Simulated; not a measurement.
# BF3H4O: search for a transition state

Wanted: the transition state of a ligand exchange through a proton shuttle (form B1–O6, H5–F8, H2–H7 and break B1–H2, H5–O6, H7–F8). The guess is relaxed with those distances held, a saddle search follows, and vibrations and two downhill relaxations check it.

Program: an electronic-structure code, Gaussian basis. Level of theory: PBE0-D4, def2-SVP first, then def2-TZVP. These are calculated values, not measurements.

41 further runs of the same task are left out: 41 set aside as unsound or not needed.

## 1. Starting geometry

The guess: 9 atoms, charge 0, spin multiplicity 1.

Atoms are counted from 1 here; the program's logs count them from 0.

Bond lengths: B1–F3 1.314 Å, B1–F4 1.324 Å, O6–H9 0.959 Å. Angles: F3–B1–F4 119.6°.

As a file:

```csv
atom,x (Å),y (Å),z (Å)
B1,-0.4267,-0.8974,0.0886
H2,-1.2839,0.3454,0.2035
F3,-0.9102,-1.6847,-0.8453
F4,-0.2142,-1.3772,1.3039
H5,0.7988,1.0414,-0.3978
O6,1.0752,-0.1983,-0.4609
H7,-0.8376,1.2089,0.0647
F8,0.0698,1.9693,-0.1660
H9,1.7287,-0.4075,0.2094
```

Distances that are to change: B1–O6 1.75 Å, H5–F8 1.20 Å, H2–H7 0.98 Å, B1–H2 1.51 Å, H5–O6 1.27 Å, H7–F8 1.21 Å.

## 2. Constrained relaxation of the guess

The input, hold/in.yaml:

```yaml
crystal:
  periodic: [false, false, false]
  atoms:
    - {symbol: B, position_ang: [-0.426700, -0.897400, 0.088600]}
    - {symbol: H, position_ang: [-1.283900, 0.345400, 0.203500]}
    - {symbol: F, position_ang: [-0.910200, -1.684700, -0.845300]}
    - {symbol: F, position_ang: [-0.214200, -1.377200, 1.303900]}
    - {symbol: H, position_ang: [0.798800, 1.041400, -0.397800]}
    - {symbol: O, position_ang: [1.075200, -0.198300, -0.460900]}
    - {symbol: H, position_ang: [-0.837600, 1.208900, 0.064700]}
    - {symbol: F, position_ang: [0.069800, 1.969300, -0.166000]}
    - {symbol: H, position_ang: [1.728700, -0.407500, 0.209400]}
basis:
  gaussian: {orbitals: def2-SVP}
hamiltonian: {xc: pbe0, dispersion: d4}
relax: {f_tol: 0.08, max_steps: 120, escape_saddle: false, constraints: [{distance: [0, 5]}, {distance: [4, 7]}, {distance: [1, 6]}, {distance: [0, 1]}, {distance: [4, 5]}, {distance: [6, 7]}]}
```

No record of the launch command was kept for these runs.

Further steps of the session: Force constants to start from; Saddle search in the small basis; Saddle search in triple zeta; Vibrations at the point found; Relaxing after a step of 0.30 Å one way along the mode; Relaxing after a step of 0.30 Å the other way along the mode.

Q: Predict the outcome of this session. Wanted: imaginary mode; barrier from the start side; barrier from the end side; energy of the step; pairs that change; zero-point energy at the saddle.

**Answer**, as computed:

| quantity | value |
| --- | --- |
| imaginary mode | 1251i cm⁻¹ |
| barrier from the start side | 13.2 kcal/mol |
| barrier from the end side | 30.1 kcal/mol |
| energy of the step | -16.9 kcal/mol |
| pairs that change | B1–O6 tightened, H2–H7 formed, H5–F8 formed, B1–H2 broken, H5–O6 broken, H7–F8 broken |
| zero-point energy at the saddle | 1.426 eV |

What this shows: One imaginary mode, 1251i cm⁻¹, makes this a first-order saddle. It joins the planned start and end. At PBE0-D4/def2-TZVP the electronic barrier is 13.2 kcal/mol, about 22 kT at 298 K, and the step runs 16.9 kcal/mol downhill. With so stiff a mode tunnelling counts: Wigner's rough correction is a factor of 2.5 at 298 K. A step off the saddle overshot and began above it in energy, so the link to its end is likely but not proven.

Time and hardware: 174 of the runs behind this (inputs of 2 to 9 atoms) took 0.05 s to 1.8 min of wall time each (median 0.68 s), on 4 threads (processor not recorded). Among them: PBE0-D4/def2-TZVP relaxation (6 runs, 2 to 5 atoms), 0.15 to 4.9 s each; PBE0-D4/def2-TZVP vibrational analysis (9 runs, 2 to 9 atoms), 0.2 to 70 s each; PBE0-D4/def2-SVP (2 runs, 9 atoms), 4.4 to 28 s each; PBE0-D4/def2-TZVP (2 runs, 9 atoms), 37 to 58 s each. Each time covers all that its run computed. The program was a development build.
